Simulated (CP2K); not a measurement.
# A workflow on ZnHCl (SMILES [Cl][ZnH]), part 2 of 2

CP2K 2026.2. The steps go on from the part before.

## 5. Energy and gradient at MNDOD (run 4)

The input, job.inp:

```
&GLOBAL
  PROJECT job
  RUN_TYPE ENERGY_FORCE
  PRINT_LEVEL MEDIUM
&END GLOBAL
&FORCE_EVAL
  METHOD QS
  &DFT
    CHARGE 0
    MULTIPLICITY 1
    ! Quickstep
    &QS
      METHOD MNDOD
      EPS_DEFAULT 1.0E-10
      &SE
        &COULOMB
          CUTOFF [angstrom] 50
          RC_RANGE [angstrom] 0
        &END COULOMB
        &EXCHANGE
          CUTOFF [angstrom] 50
          RC_RANGE [angstrom] 0
        &END EXCHANGE
      &END SE
    &END QS
    &POISSON
      PERIODIC NONE
      POISSON_SOLVER ANALYTIC
    &END POISSON
    ! self-consistent field
    &SCF
      SCF_GUESS ATOMIC
      EPS_SCF 1.0E-07
      MAX_SCF 80
      ADDED_MOS 4
      &DIAGONALIZATION
        ALGORITHM STANDARD
      &END DIAGONALIZATION
      &MIXING
        METHOD DIRECT_P_MIXING
        ALPHA 0.4
      &END MIXING
      &SMEAR ON
        METHOD FERMI_DIRAC
        ELECTRONIC_TEMPERATURE [K] 300
      &END SMEAR
    &END SCF
    ! extra output
    &PRINT
      &MOMENTS
        PERIODIC F
        REFERENCE COM
        MAX_MOMENT 1
      &END MOMENTS
      &MO ON
        ENERGIES T
        OCCUPATION_NUMBERS T
        NDIGITS 6
        &EACH
          QS_SCF 0
        &END EACH
        ADD_LAST NUMERIC
      &END MO
      &HIRSHFELD OFF
      &END HIRSHFELD
    &END PRINT
  &END DFT
  &SUBSYS
    &CELL
      ABC [angstrom] 19.2 13.2 14.6
      PERIODIC NONE
    &END CELL
    &COORD
      UNIT bohr
      Cl    19.0303925     8.1105156    14.2704955
      Zn    15.5587312     9.3353226    12.5187553
      H      1.6881831    14.2190515     5.5197048
    &END COORD
    &TOPOLOGY
      &CENTER_COORDINATES
      &END CENTER_COORDINATES
    &END TOPOLOGY
  &END SUBSYS
  &PRINT
    &FORCES ON
    &END FORCES
  &END PRINT
&END FORCE_EVAL
```

Started as:

```
$ OMP_NUM_THREADS=1 cp2k.psmp -i job.inp -o job.out
```

What it wrote:

```text
CP2K| version string:                                       CP2K version 2026.2
 CP2K| Input file name                                                   job.inp

 GLOBAL| Basis set file name                                           BASIS_SET
 GLOBAL| Potential file name                                           POTENTIAL
 GLOBAL| Coordinate file name                                      __STD_INPUT__
 GLOBAL| Method name                                                        CP2K
 GLOBAL| Project name                                                        job
 GLOBAL| Run type                                                   ENERGY_FORCE
 GLOBAL| FFT library                                                       FFTW3
 GLOBAL| Diagonalization library                                       ScaLAPACK
 GLOBAL| Global print level                                               MEDIUM
 GLOBAL| Total number of message passing processes                             1
 GLOBAL| Number of threads for this process                                    1
 GLOBAL| CPU model name                                                  UNKNOWN

 CELL| Volume [angstrom^3]:                                          3700.224000
 CELL| Vector a [angstrom]:      19.200     0.000     0.000   |a| =    19.200000
 CELL| Vector b [angstrom]:       0.000    13.200     0.000   |b| =    13.200000
 CELL| Vector c [angstrom]:       0.000     0.000    14.600   |c| =    14.600000
 CELL| Angle (b,c), alpha [degree]:                                    90.000000
 CELL| Angle (a,c), beta  [degree]:                                    90.000000
 CELL| Angle (a,b), gamma [degree]:                                    90.000000
 CELL| Numerically orthorhombic:                                             YES
 CELL| Periodicity                                                          NONE

 GENERATE| WARNING:: No connections detected for Hydrogen - Atom Nr:         3 !
 GENERATE|  Preliminary Number of Bonds generated:                             0
 GENERATE|  Achieved consistency in connectivity generation.

                                   2008 - 2015

 SEMIEMPIRICAL|                             Coulomb Integral cutoff/taper values
 SEMIEMPIRICAL| Cutoff [a.u.]                                             94.486
 SEMIEMPIRICAL| Taper  [a.u.]                                             94.486
 SEMIEMPIRICAL| Range  [a.u.]                                              0.000

 SEMIEMPIRICAL|                            Exchange Integral cutoff/taper values
 SEMIEMPIRICAL| Cutoff [a.u.]                                             94.486
 SEMIEMPIRICAL| Taper  [a.u.]                                             94.486
 SEMIEMPIRICAL| Range  [a.u.]                                              0.000

 ATOMIC KIND INFORMATION

  1. Atomic kind: Cl                                    Number of atoms:       1

     Orbital Basis Set                                           Chlorine_STO-6G

       Number of orbital shell sets:                                           3
       Number of orbital shells:                                               3
       Number of primitive Cartesian functions:                               18
       Number of Cartesian basis functions:                                   10
       Number of spherical basis functions:                                    9
       Norm type:                                                              2

     AE Potential information for                                       Chlorine
       Gaussian exponent of the core charge distribution:               2.040608
       Electronic configuration (s p d ...):                       2   5   0   0

  2. Atomic kind: Zn                                    Number of atoms:       1

     Orbital Basis Set                                               Zinc_STO-6G

       Number of orbital shell sets:                                           2
       Number of orbital shells:                                               2
       Number of primitive Cartesian functions:                               12
       Number of Cartesian basis functions:                                    4
       Number of spherical basis functions:                                    4
       Norm type:                                                              2

     AE Potential information for                                           Zinc
       Gaussian exponent of the core charge distribution:               1.280000
       Electronic configuration (s p d ...):                       2   0   0   0

  3. Atomic kind: H                                     Number of atoms:       1

     Orbital Basis Set                                           Hydrogen_STO-6G

       Number of orbital shell sets:                                           1
       Number of orbital shells:                                               1
       Number of primitive Cartesian functions:                                6
       Number of Cartesian basis functions:                                    1
       Number of spherical basis functions:                                    1
       Norm type:                                                              2

     AE Potential information for                                       Hydrogen
       Gaussian exponent of the core charge distribution:              12.500000
       Electronic configuration (s p d ...):                       1   0   0   0

 MOLECULE KIND INFORMATION

 All atoms are their own molecule, skipping detailed information

 TOTAL NUMBERS AND MAXIMUM NUMBERS

  Total number of            - Atomic kinds:                                   3
                             - Atoms:                                          3
                             - Shell sets:                                     6
                             - Shells:                                         6
                             - Primitive Cartesian functions:                 36
                             - Cartesian basis functions:                     15
                             - Spherical basis functions:                     14

  Maximum angular momentum of the orbital basis functions:                     2

 MODULE QUICKSTEP: ATOMIC COORDINATES IN ANGSTROM

   Atom Kind Element         X             Y             Z       Z(eff)     Mass
      1    1 Cl   17     14.188551      4.983751      9.615359   7.0000  35.4530
      2    2 Zn   30     12.351427      5.631891      8.688379   2.0000  65.3800
      3    3 H     1      5.011449      8.216249      4.984641   1.0000   1.0079

 SCF PARAMETERS         Density guess:                                    ATOMIC
                        --------------------------------------------------------
                        max_scf:                                              80
                        max_scf_history:                                       0
                        max_diis:                                              4
                        --------------------------------------------------------
                        eps_scf:                                        1.00E-07
                        eps_scf_history:                                0.00E+00
                        eps_diis:                                       1.00E-01
                        eps_eigval:                                     1.00E-05
                        --------------------------------------------------------
                        level_shift [a.u.]:                             0.000000
                        added MOs                                         4    0
                        --------------------------------------------------------
                        Mixing method:                           DIRECT_P_MIXING
                        --------------------------------------------------------
                        Smear method:                                FERMI_DIRAC
                        Electronic temperature [K]:                        300.0
                        Electronic temperature [a.u.]:                  9.50E-04
                        Accuracy threshold:                             1.00E-10
                        --------------------------------------------------------
                        No outer SCF

 PW_GRID| Information for grid number                                          1
 PW_GRID| Cutoff [a.u.]                                                      1.0
 PW_GRID| spherical cutoff:                                                   NO
 PW_GRID|   Bounds   1             -9       8                Points:          18
 PW_GRID|   Bounds   2             -6       5                Points:          12
 PW_GRID|   Bounds   3             -7       7                Points:          15
 PW_GRID| Volume element (a.u.^3)   7.707         Volume (a.u.^3)     24970.3496
 PW_GRID| Grid span                                                    FULLSPACE

 POISSON| Solver                                                        ANALYTIC
 POISSON| Periodicity                                                       NONE

 Extrapolation method: initial_guess

 Number of electrons:                                                         10
 Number of occupied orbitals:                                                  5
 Number of molecular orbitals:                                                 9

 Number of orbital functions:                                                 14
 Number of independent orbital functions:                                     14

 SCF WAVEFUNCTION OPTIMIZATION

  Step     Update method      Time    Convergence         Total energy    Change
  ------------------------------------------------------------------------------
     1 P_Mix/Diag. 0.40E+00    0.0     0.99999997       -10.3218538260 -1.03E+01
     2 P_Mix/Diag. 0.40E+00    0.0     1.48955457       -10.5266357285 -2.05E-01
     3 P_Mix/Diag. 0.40E+00    0.0     1.15999998       -10.7074208548 -1.81E-01
     4 P_Mix/Diag. 0.40E+00    0.0     1.30399999       -10.8061739347 -9.88E-02
     5 P_Mix/Diag. 0.40E+00    0.0     1.21760001       -10.8907795045 -8.46E-02
     6 P_Mix/Diag. 0.40E+00    0.0     1.26943999       -10.9284659559 -3.77E-02
     7 P_Mix/Diag. 0.40E+00    0.0     1.23833600       -10.9649774036 -3.65E-02
     8 P_Mix/Diag. 0.40E+00    0.0     1.25699840       -10.9770065957 -1.20E-02
     9 P_Mix/Diag. 0.40E+00    0.0     1.24580096       -10.9932301345 -1.62E-02
    10 P_Mix/Diag. 0.40E+00    0.0     1.25251942       -10.9955739437 -2.34E-03
    11 P_Mix/Diag. 0.40E+00    0.0     1.24848834       -11.0036846582 -8.11E-03
    12 P_Mix/Diag. 0.40E+00    0.0     1.25090699       -11.0025862658  1.10E-03
    13 P_Mix/Diag. 0.40E+00    0.0     1.24945580       -11.0074869303 -4.90E-03
    14 P_Mix/Diag. 0.40E+00    0.0     1.25032651       -11.0052338537  2.25E-03
    15 P_Mix/Diag. 0.40E+00    0.0     1.24980408       -11.0088484570 -3.61E-03
    16 P_Mix/Diag. 0.40E+00    0.0     1.25011754       -11.0062419385  2.61E-03
    17 P_Mix/Diag. 0.40E+00    0.0     1.24992947       -11.0093260007 -3.08E-03
    18 P_Mix/Diag. 0.40E+00    0.0     1.25004231       -11.0066323087  2.69E-03
    19 P_Mix/Diag. 0.40E+00    0.0     1.24997460       -11.0094877801 -2.86E-03
    20 P_Mix/Diag. 0.40E+00    0.0     1.25001523       -11.0067875727  2.70E-03
    21 P_Mix/Diag. 0.40E+00    0.0     1.24999085       -11.0095390376 -2.75E-03
    22 P_Mix/Diag. 0.40E+00    0.0     1.25000547       -11.0068517373  2.69E-03
    23 P_Mix/Diag. 0.40E+00    0.0     1.24999670       -11.0095529580 -2.70E-03
    24 P_Mix/Diag. 0.40E+00    0.0     1.25000196       -11.0068796198  2.67E-03
    25 P_Mix/Diag. 0.40E+00    0.0     1.24999880       -11.0095551117 -2.68E-03
    26 P_Mix/Diag. 0.40E+00    0.0     1.25000070       -11.0068924798  2.66E-03
    27 P_Mix/Diag. 0.40E+00    0.0     1.24999956       -11.0095541137 -2.66E-03
[... 40 lines of this table left out ...]
    68 P_Mix/Diag. 0.40E+00    0.0     1.24999988       -11.0069064387  2.64E-03
    69 P_Mix/Diag. 0.40E+00    0.0     1.24999988       -11.0095492088 -2.64E-03
    70 P_Mix/Diag. 0.40E+00    0.0     1.24999987       -11.0069064395  2.64E-03
    71 P_Mix/Diag. 0.40E+00    0.0     1.24999987       -11.0095492092 -2.64E-03
    72 P_Mix/Diag. 0.40E+00    0.0     1.24999987       -11.0069064402  2.64E-03
    73 P_Mix/Diag. 0.40E+00    0.0     1.24999986       -11.0095492097 -2.64E-03
    74 P_Mix/Diag. 0.40E+00    0.0     1.24999986       -11.0069064410  2.64E-03
    75 P_Mix/Diag. 0.40E+00    0.0     1.24999985       -11.0095492102 -2.64E-03
    76 P_Mix/Diag. 0.40E+00    0.0     1.24999985       -11.0069064417  2.64E-03
    77 P_Mix/Diag. 0.40E+00    0.0     1.24999984       -11.0095492107 -2.64E-03
    78 P_Mix/Diag. 0.40E+00    0.0     1.24999984       -11.0069064425  2.64E-03
    79 P_Mix/Diag. 0.40E+00    0.0     1.24999983       -11.0095492113 -2.64E-03
    80 P_Mix/Diag. 0.40E+00    0.0     1.24999982       -11.0069064432  2.64E-03

  Leaving inner SCF loop after reaching    80 steps.

  Core-core repulsion energy [eV]:                             94.90900822636648
  Core Hamiltonian energy [eV]:                              -492.74257145434848
  Two-electron integral energy [eV]:                          196.64081385500791
  Electronic energy [eV]:                                    -394.42216452684448
  Electronic entropic energy:                                  -0.00000000000000
  Fermi energy:                                                -0.19331765297070

  Total energy [eV]:                                         -299.51315630047804

  Atomic reference energy [eV]:                               307.55819753442097
  Heat of formation [kcal/mol]:                               185.52307288389926

 *******************************************************************************
 *   ___                                                                       *
 *  /   \                                                                      *
 * [ABORT]                                                                     *
 *  \___/     SCF run NOT converged. To continue the calculation regardless,   *
 *    |             please set the keyword IGNORE_CONVERGENCE_FAILURE.         *
 *  O/|                                                                        *
 * /| |                                                                        *
 * / \                                                            qs_scf.F:702 *
 *******************************************************************************

 ===== Routine Calling Stack =====

            4 scf_env_do_scf
            3 qs_energies
            2 qs_forces
            1 CP2K

Program received signal SIGABRT: Process abort signal.

Backtrace for this error:
#0  0x46231f0bf957 in ???
#1  0x46233f974cac in __pthread_kill_implementation
#2  0x46233f91bfb7 in raise
#3  0x46233f905d37 in abort
#4  0x46231f792d83 in ???
#5  0x46231f794297 in ???
#6  0x4623206699ab in ???
#7  0x462320673c7b in ???
#8  0x4623204e555b in ???
#9  0x46231f374d13 in ???
#10  0x46231f16a0cf in ???
#11  0x46231fa4745f in ???
#12  0x46231fa49d0b in ???
#13  0x46231f160db3 in ???
#14  0x46231f15ef13 in ???
#15  0x46233f906573 in __libc_start_call_main
#16  0x46233f906657 in __libc_start_main_impl
#17  0x46231f15f06f in ???
#18  0xffffffffffffffff in ???
```

Run time: 0.5 s. Hardware: 1 thread of Arm Neoverse N1, shared host; peak memory 0.14 GiB.

No converged result was reached.

## 6. Results

This closing draws on all 2 parts.

```
                                                 quantity                      value
                    run 1, MNDOD: total energy at the end               -11.32305 Eh
                              run 1, MNDOD: dipole moment                     0.33 D
                          run 1, MNDOD: heat of formation             -12.9 kcal/mol
                             triplet, run 2: total energy               -11.13613 Eh
                            triplet, run 2: dipole moment                     2.65 D
       triplet, run 2: HOMO energy (highest over α and β)                   -7.51 eV
triplet, run 2: heat of formation at this unrelaxed shape             104.4 kcal/mol
                 triplet, run 2: largest force on an atom                 4.092 eV/Å
                  triplet, run 3: total energy at the end               -11.20447 Eh
                            triplet, run 3: dipole moment                     1.98 D
                        triplet, run 3: heat of formation              61.5 kcal/mol
                                             run 4, MNDOD  no result (not converged)
```

What this shows: The optimisation (run 1, MNDOD) took 4 steps. The optimisation (triplet, run 3) took 22 steps. Bonds broke or formed on the way. 1 of the 4 runs did not end normally.
